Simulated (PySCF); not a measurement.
# GdCl₆ (-3): ligand-field states

Aim: compute the ligand-field states of GdCl₆ (-3).

Programs: PySCF 2.14.0, with routines of our own; each step states its level. All values are computed. Atoms count from 0.

## (1) The starting structure

7 atoms, charge -3, states of the metal's open shell are computed; geometry from: model geometry, bond lengths from ionic radii.

## (2) Ligand-field states: state-averaged CASSCF in water

The job: settings as JSON, then the geometry in Å.

```
{"job": {"kind": "lf", "basis": {"metal": "x2c-TZVPall", "ligand": "x2c-SVPall"}, "nevpt": false, "solvent": "water", "roots": {"8": 1, "6": 48, "4": 120, "2": 113}}, "charge": -3, "metal": "Gd", "open_shell": "f7"}
Gd     0.000000     0.000000     0.000000
Cl     0.000000     0.000000     2.648000
Cl     0.000000     0.000000    -2.648000
Cl     2.648000     0.000000     0.000000
Cl    -2.648000     0.000000     0.000000
Cl     0.000000     2.648000     0.000000
Cl    -0.000000    -2.648000     0.000000
```

Level: state-averaged CASSCF of the metal f shell, state-interaction spin-orbit coupling.

On the command line:

```console
OMP_NUM_THREADS=1 python lf_run.py task.json out
```

The driver reads the jobs from task.json and runs them one after another.

The log of the run:

```text
basis functions 212, electrons 169, active (7e, 7o)
stage 1: DIIS on the effective Fock matrix, level shift 0.30
cycle   1  E = -14013.4852252866  dE = -1.401e+04  max|g| = 5.726e+00
cycle   2  E = -14001.8291828766  dE =  1.166e+01  max|g| = 6.720e+00
cycle   3  E = -13985.7801188931  dE =  1.605e+01  max|g| = 7.964e+00
cycle   4  E = -14019.2606871718  dE = -3.348e+01  max|g| = 2.872e+00
cycle   5  E = -14031.3991303133  dE = -1.214e+01  max|g| = 1.205e+00
cycle   6  E = -14031.4495267811  dE = -5.040e-02  max|g| = 9.336e-01
cycle   7  E = -14031.3688030162  dE =  8.072e-02  max|g| = 1.068e+00
cycle   8  E = -14032.2319675005  dE = -8.632e-01  max|g| = 4.809e-01
cycle   9  E = -14032.3512801018  dE = -1.193e-01  max|g| = 3.347e-01
cycle  10  E = -14031.9737310983  dE =  3.775e-01  max|g| = 6.653e-01
cycle  11  E = -14032.4057650346  dE = -4.320e-01  max|g| = 1.256e-01
cycle  12  E = -14032.1754457433  dE =  2.303e-01  max|g| = 4.236e-01
cycle  13  E = -14031.5965549770  dE =  5.789e-01  max|g| = 9.121e-01
cycle  14  E = -14030.4218378062  dE =  1.175e+00  max|g| = 1.609e+00
cycle  15  E = -14029.9485829666  dE =  4.733e-01  max|g| = 1.820e+00
stage 2: quasi-Newton rotations from the point of smallest gradient
cycle  17  E = -14032.4433036914  dE = -3.754e-02  max|g| = 1.522e-01
cycle  18  E = -14032.4507301229  dE = -7.426e-03  max|g| = 3.858e-02
cycle  19  E = -14032.4514567332  dE = -7.266e-04  max|g| = 3.032e-03
cycle  20  E = -14032.4514758130  dE = -1.908e-05  max|g| = 8.144e-04
cycle  21  E = -14032.4514767646  dE = -9.517e-07  max|g| = 1.344e-04
cycle  22  E = -14032.4514768272  dE = -6.259e-08  max|g| = 5.582e-05
cycle  23  E = -14032.4514768296  dE = -2.368e-09  max|g| = 7.075e-06
converged average energy = -14032.4514768296

 mult deg   label        CASSCF/cm-1   NEVPT2/cm-1
   8   1   8A1u                0.0
   6   3   6T1u            40054.7
   6   1   6A1u            42775.3
   6   3   6T1u            42788.1
   6   3   6T2u            42789.2
   6   6   6I              42835.0
   6   3   6T2u            48018.3
   6   2   6Eu             48045.0
   6   1   6A1u            64553.2
   6   3   6T1u            64631.8
   6   2   6Eu             64689.3
   6   3   6T2u            64769.6
   4   2   4Eu             65567.3
   4   3   4T2u            65570.7
   6   1   6A2u            65617.8
   4   6   4N              65694.2
   6   3   6T1u            65704.6
   4   1   4N              65720.8
   4   4   4N              65721.7
   4   1   4N              65722.7
   6   3   6T2u            65728.0
   4   3   4T1u            65743.2
   4   2   4Eu             65746.6
   4   4   4N              65747.4
   4   3   4T1u            68509.0
   4   2   4Eu             68510.8
   4   3   4T1u            68568.4
   4   3   4T2u            68571.6
   4   5   4L              69505.8
   4   6   4L              69522.9
   4   3   4L              69585.4
   4   3   4T1u            69585.6
   4   1   4K              71655.3
   4   1   4K              71655.9
   4   4   4K              71656.4
   4   2   4K              71656.7
   4   4   4K              71658.8
   4   3   4T2u            71660.6
   4   3   4T1u            72517.2
   4   3   4T2u            72554.1
   6   3   6T1u            72644.9
   6   3   6T2u            72648.5
   6   3   6T1u            72671.5
   6   2   6Eu             72671.7
   4   1   4A2u            72696.0
   4   1   4A1u            73621.5
   4   3   4T1u            73648.2
   4   2   4Eu             73661.4
   4   3   4T2u            73731.6
   4   5   4H              75352.3
   4   2   4H              75365.2
   4   2   4H              75367.0
   4   2   4H              75368.9
   2   1   2Q              76601.9
   2   1   2Q              76605.1
   2   2   2Q              76605.3
   2   1   2Q              76605.4
   2   1   2Q              76606.3
   2   2   2Eu             76607.1
   2   2   2Q              76608.2

spin-orbit levels / cm-1
      0.00  x8  8A1u 0.98
  38825.52  x2  6T1u 0.82 6Eu 0.08 4T2u 0.05
  38829.79  x4  6T1u 0.82 6T2u 0.06 4T2u 0.03
  38833.44  x2  6T1u 0.82 6T2u 0.09 4Eu 0.04
  39315.25  x2  6T1u 0.88 6T2u 0.08
  39327.16  x4  6T1u 0.88 6Eu 0.05 6T2u 0.05
  39822.77  x4  6T1u 0.93 6T2u 0.03
  42179.44  x2  6T1u 0.41 6T2u 0.37 6A1u 0.16
  42224.43  x4  6I 0.42 6T1u 0.24 6T2u 0.20
  42255.48  x2  6I 0.70 6T2u 0.17 6T1u 0.07
  42535.40  x4  6I 0.40 6T2u 0.28 6T1u 0.23
  42563.02  x4  6I 0.39 6T1u 0.25 6T2u 0.17
  42582.93  x2  6I 0.54 6T2u 0.25 6T1u 0.17
  42732.27  x2  6T1u 0.49 6A1u 0.25 6T2u 0.18
  42734.78  x2  6T1u 0.42 6T2u 0.26 6A1u 0.21
  42734.79  x2  6T1u 0.42 6T2u 0.26 6A1u 0.21
  42743.15  x2  6T2u 0.43 6T1u 0.31 6I 0.23
  42749.16  x2  6T2u 0.47 6I 0.31 6T1u 0.18
  42749.18  x2  6T2u 0.47 6I 0.31 6T1u 0.18
  42777.02  x2  6I 0.97
  42777.04  x2  6I 0.97
```

Wall time 62 s (1 thread of Arm Neoverse V1, shared host); peak memory 0.86 GiB.

In short:

```tsv
quantity	value
spin-orbit constant ζ	1543 cm⁻¹
```

Powder susceptibility:

```tsv
T (K)	χT (cm³ K/mol)	μ(eff)
2	7.849	7.92
5	7.849	7.92
10	7.849	7.92
20	7.849	7.92
30	7.849	7.92
50	7.849	7.92
75	7.849	7.92
100	7.849	7.92
150	7.849	7.92
200	7.849	7.92
250	7.849	7.92
300	7.849	7.92
```

## (3) Ligand-field states: state-averaged CASSCF (basis x2c-SV(P)all) in water

The job: settings as JSON, then the geometry in Å.

```
{"job": {"kind": "lf", "basis": "x2c-SV(P)all", "nevpt": false, "solvent": "water", "roots": {"8": 1, "6": 48, "4": 120, "2": 113}}, "charge": -3, "metal": "Gd", "open_shell": "f7"}
Gd     0.000000     0.000000     0.000000
Cl     0.000000     0.000000     2.648000
Cl     0.000000     0.000000    -2.648000
Cl     2.648000     0.000000     0.000000
Cl    -2.648000     0.000000     0.000000
Cl     0.000000     2.648000     0.000000
Cl    -0.000000    -2.648000     0.000000
```

Method: state-averaged CASSCF of the metal f shell, state-interaction spin-orbit coupling.

The log of the run:

```text
basis functions 184, electrons 169, active (7e, 7o)
stage 1: DIIS on the effective Fock matrix, level shift 0.30
cycle   1  E = -14016.0489116855  dE = -1.402e+04  max|g| = 5.854e+00
cycle   2  E = -14025.7569164350  dE = -9.708e+00  max|g| = 3.248e+00
cycle   3  E = -14020.6540613628  dE =  5.103e+00  max|g| = 3.821e+00
cycle   4  E = -14031.8201192336  dE = -1.117e+01  max|g| = 2.685e-01
cycle   5  E = -14030.5269504976  dE =  1.293e+00  max|g| = 1.062e+00
cycle   6  E = -14027.8467186408  dE =  2.680e+00  max|g| = 2.466e+00
cycle   7  E = -14026.3114359794  dE =  1.535e+00  max|g| = 2.309e+00
cycle   8  E = -14027.7274698975  dE = -1.416e+00  max|g| = 1.764e+00
cycle   9  E = -14027.7933782145  dE = -6.591e-02  max|g| = 1.818e+00
cycle  10  E = -14028.8215138919  dE = -1.028e+00  max|g| = 1.766e+00
cycle  11  E = -14028.8859492976  dE = -6.444e-02  max|g| = 1.596e+00
cycle  12  E = -14029.2214976179  dE = -3.355e-01  max|g| = 1.883e+00
cycle  13  E = -14031.8745712422  dE = -2.653e+00  max|g| = 2.503e-01
cycle  14  E = -14031.9163229125  dE = -4.175e-02  max|g| = 2.262e-01
cycle  15  E = -14031.9034825175  dE =  1.284e-02  max|g| = 1.559e-01
stage 2: quasi-Newton rotations from the point of smallest gradient
cycle  17  E = -14031.9959643177  dE = -9.248e-02  max|g| = 1.336e-01
cycle  18  E = -14032.0054164302  dE = -9.452e-03  max|g| = 3.601e-02
cycle  19  E = -14032.0062028546  dE = -7.864e-04  max|g| = 3.134e-03
cycle  20  E = -14032.0062269601  dE = -2.411e-05  max|g| = 1.181e-03
cycle  21  E = -14032.0062290394  dE = -2.079e-06  max|g| = 1.541e-04
cycle  22  E = -14032.0062291119  dE = -7.251e-08  max|g| = 4.727e-05
cycle  23  E = -14032.0062291177  dE = -5.757e-09  max|g| = 3.763e-06
converged average energy = -14032.0062291177

 mult deg   label        CASSCF/cm-1   NEVPT2/cm-1
   8   1   8A1u                0.0
   6   3   6T1u            40058.2
   6   1   6A1u            42804.2
   6   3   6T1u            42817.7
   6   3   6T2u            42817.8
   6   1   6A2u            42855.1
   6   5   6I              42864.5
   6   3   6T2u            48065.9
   6   2   6Eu             48091.9
   6   1   6A1u            64612.0
   6   3   6T1u            64688.8
   6   2   6Eu             64744.7
   6   3   6T2u            64821.3
   4   2   4Eu             65580.1
   4   3   4T2u            65583.6
   6   1   6A2u            65670.9
   4   6   4N              65726.3
   4   6   4N              65752.7
   6   3   6T1u            65756.7
   4   3   4T1u            65774.1
   4   2   4Eu             65777.5
   4   4   4N              65778.0
   6   3   6T2u            65784.1
   4   3   4T1u            68529.8
   4   2   4Eu             68531.6
   4   3   4T1u            68589.4
   4   3   4T2u            68593.2
   4   5   4L              69550.6
   4   6   4L              69567.1
   4   3   4L              69630.1
   4   3   4T1u            69630.4
   4   1   4K              71679.8
   4   1   4K              71681.7
   4   1   4K              71682.0
   4   2   4K              71682.2
   4   2   4K              71682.6
   4   3   4K              71683.1
   4   2   4K              71686.4
   4   2   4Eu             71687.7
   4   1   4K              71693.1
   4   3   4T1u            72554.4
   4   3   4T2u            72587.3
   6   3   6T1u            72711.2
   6   3   6T2u            72715.9
   4   1   4A2u            72730.8
   6   3   6T1u            72737.0
   6   2   6Eu             72737.5
   4   1   4A1u            73672.3
   4   3   4T1u            73699.2
   4   2   4Eu             73712.5
   4   3   4T2u            73783.9
   4   5   4H              75419.6
   4   6   4H              75434.6
   2   3   2Q              76629.2
   2   2   2Q              76632.5
   2   2   2Q              76633.1
   2   2   2Q              76633.2
   2   2   2Q              76633.4
   2   1   2Q              76634.1
   2   2   2Q              76634.1

spin-orbit levels / cm-1
      0.00  x8  8A1u 0.98
  38847.27  x2  6T1u 0.82 6Eu 0.08 4T2u 0.05
  38851.44  x4  6T1u 0.82 6T2u 0.06 4T2u 0.03
  38855.08  x2  6T1u 0.82 6T2u 0.09 4Eu 0.04
  39331.09  x2  6T1u 0.88 6T2u 0.08
  39342.83  x4  6T1u 0.88 6Eu 0.05 6T2u 0.04
  39831.25  x4  6T1u 0.93 6T2u 0.03
  42215.78  x2  6T1u 0.41 6T2u 0.37 6A1u 0.16
  42260.03  x4  6I 0.33 6T1u 0.24 6T2u 0.20
  42290.93  x2  6I 0.63 6T2u 0.17 6A2u 0.07
  42566.87  x4  6I 0.30 6T2u 0.28 6T1u 0.23
  42594.48  x4  6I 0.39 6T1u 0.25 6T2u 0.17
  42614.23  x2  6I 0.39 6T2u 0.25 6T1u 0.17
  42761.71  x2  6T1u 0.49 6A1u 0.25 6T2u 0.18
  42764.11  x4  6T1u 0.42 6T2u 0.26 6A1u 0.20
  42772.21  x2  6T2u 0.43 6T1u 0.31 6A2u 0.16
  42778.11  x4  6T2u 0.47 6I 0.30 6T1u 0.18
  42805.46  x2  6I 0.80 6A2u 0.16
  42805.48  x2  6I 0.80 6A2u 0.16
```

It took 47 s on 1 thread of Arm Neoverse V1, shared host; peak memory 0.78 GiB.

Key values:

```tsv
quantity	value
spin-orbit constant ζ	1533 cm⁻¹
```

Powder susceptibility:

```tsv
T (K)	χT (cm³ K/mol)	μ(eff)
2	7.849	7.92
20	7.849	7.92
100	7.849	7.92
300	7.849	7.92
```

## (4) Ligand-field states: state-averaged CASSCF (cycles 3) in water

The job: settings as JSON, then the geometry in Å.

```
{"job": {"kind": "lf", "basis": {"metal": "x2c-TZVPall", "ligand": "x2c-SVPall"}, "nevpt": false, "solvent": "water", "roots": {"8": 1, "6": 48, "4": 120, "2": 113}, "max_cycle": 3}, "charge": -3, "metal": "Gd", "open_shell": "f7"}
Gd     0.000000     0.000000     0.000000
Cl     0.000000     0.000000     2.648000
Cl     0.000000     0.000000    -2.648000
Cl     2.648000     0.000000     0.000000
Cl    -2.648000     0.000000     0.000000
Cl     0.000000     2.648000     0.000000
Cl    -0.000000    -2.648000     0.000000
```

With the program's defaults for keys left out, this is: state-averaged CASSCF of the metal f shell, state-interaction spin-orbit coupling.

The log of the run:

```text
basis functions 212, electrons 169, active (7e, 7o)
stage 1: DIIS on the effective Fock matrix, level shift 0.30
cycle   1  E = -14013.4852252866  dE = -1.401e+04  max|g| = 5.726e+00
cycle   2  E = -14001.8291828766  dE =  1.166e+01  max|g| = 6.720e+00
cycle   3  E = -13985.7801188931  dE =  1.605e+01  max|g| = 7.964e+00
not converged, last average energy = -13985.7801188931

 mult deg   label        CASSCF/cm-1   NEVPT2/cm-1
   2   1   2A2u                0.0
   8   1   8A1u             1532.0
   2   3   2T2u            12899.5
   4   3   4T2u            14653.1
   6   3   6T1u            15878.5
   4   1   4A1u            15935.6
   4   2   4Eu             16183.5
   2   3   2T1u            18178.4
   4   3   4T1u            18226.0
   6   1   6A2u            18403.5
   6   3   6T2u            21893.3
   6   2   6Eu             23618.0
   4   2   4Eu             23797.4
   6   3   6T2u            24996.4
   4   3   4T1u            25301.6
   4   3   4T2u            26604.2
   2   3   2T2u            27084.7
   4   1   4A1u            29096.9
   2   1   2A1u            29186.1
   2   1   2A1u            31312.8
   2   3   2T1u            32494.3
   2   2   2Eu             32751.3
   2   3   2T1u            35811.3
   2   3   2T2u            36681.5
   2   2   2Eu             37164.8
   2   3   2T2u            38890.6
   4   3   4T1u            39889.8
   2   3   2T1u            40789.5
   4   3   4T2u            40873.1
   4   1   4A2u            41206.1
   2   1   2A2u            42337.9
   2   2   2Eu             43139.5
   6   1   6A1u            43345.1
   2   3   2T1u            43607.6
   4   3   4T1u            43884.3
   6   2   6Eu             44338.0
   4   3   4T2u            44821.2
   4   2   4Eu             45142.4
   6   3   6T2u            45617.5
   4   3   4T2u            46266.7
   4   3   4T1u            47345.6
   2   3   2T1u            47411.0
   2   1   2A1u            47461.2
   2   3   2T2u            47829.7
   4   2   4Eu             49248.4
   4   3   4T2u            49454.0
   4   1   4A2u            49915.4
   4   3   4T1u            50103.3
   2   2   2Eu             50660.1
   4   3   4T1u            51064.9
   4   3   4T2u            51084.1
   2   3   2T2u            51877.2
   2   3   2T1u            51974.6
   4   2   4Eu             52019.6
   6   3   6T1u            52431.3
   4   3   4T1u            52703.6
   4   3   4T2u            53100.1
   4   2   4Eu             53298.3
   2   3   2T2u            53476.7
   4   1   4A2u            54790.5

spin-orbit levels / cm-1
      0.00  x2  2A2u 0.83 4T2u 0.09 2T2u 0.05
   2474.85  x4  8A1u 0.92 6T1u 0.07
   2479.53  x2  8A1u 0.92 6T1u 0.07
   2502.53  x2  8A1u 0.91 6T1u 0.07
  12500.55  x4  4T2u 0.26 2T2u 0.19 2T1u 0.17
  13014.50  x2  4T2u 0.59 6T1u 0.22 2A2u 0.07
  13508.24  x4  2T2u 0.29 4T2u 0.18 6T1u 0.12
  13775.38  x2  4T2u 0.27 6T1u 0.25 4Eu 0.21
  13982.27  x4  2T2u 0.40 4T2u 0.36 6T1u 0.15
  14129.26  x2  2T2u 0.60 4Eu 0.09 4Eu 0.08
  14885.64  x4  6T1u 0.37 4T2u 0.32 4A1u 0.16
  15045.44  x2  4Eu 0.42 4T2u 0.41 6A2u 0.08
  15094.89  x2  6T1u 0.41 4Eu 0.35 2T2u 0.12
  15940.01  x4  4Eu 0.31 4A1u 0.23 6T1u 0.21
  17478.11  x4  6T1u 0.46 2T1u 0.23 4T1u 0.17
  18125.19  x2  4T1u 0.78 6T2u 0.09
  18195.61  x4  4T1u 0.83 6T2u 0.08
  18823.02  x4  6T1u 0.51 6A2u 0.15 4T2u 0.15
  18973.97  x2  4T1u 0.54 6T2u 0.28 6T1u 0.06
  19412.00  x2  6T1u 0.57 4Eu 0.28 4T2u 0.09
  19591.34  x4  4A1u 0.44 6T1u 0.40 2T1u 0.04
```

Run time: 34 s. Hardware: 1 thread of Arm Neoverse V1, shared host; peak memory 0.85 GiB.

**What went wrong.** The run did not converge. Numbers from the part that failed are no properties of the molecule.

## (5) Ligand field across the series

From the CASSCF states (cm⁻¹; the spread is that of the fitted one-electron ligand-field levels):

```tsv
step	setting	ground state	next state	orbital spread	ζ	μ(eff), 300 K
2	as given	8A1u	6T1u at 40055	556	1543	7.92
3	basis x2c-SV(P)all	8A1u	6T1u at 40058	556	1533	7.92
```

## (6) Results

| quantity | value |
| --- | --- |
| spin-orbit constant ζ (step 2, state-averaged CASSCF in water) | 1543 cm⁻¹ |
| ground multiplicity, μ(eff) at 300 K (step 2, 6 donors at 2.65 Å) | 8, 7.92 μB |
| ground multiplicity, μ(eff) at 300 K (step 3, 6 donors at 2.65 Å) | 8, 7.92 μB |
| runs | 1 failed, 0 ended on unsound input |

In step 2, χT goes from 7.85 at 2 K to 7.85 cm³ K/mol at 300 K: nearly flat, so one level governs the whole range.
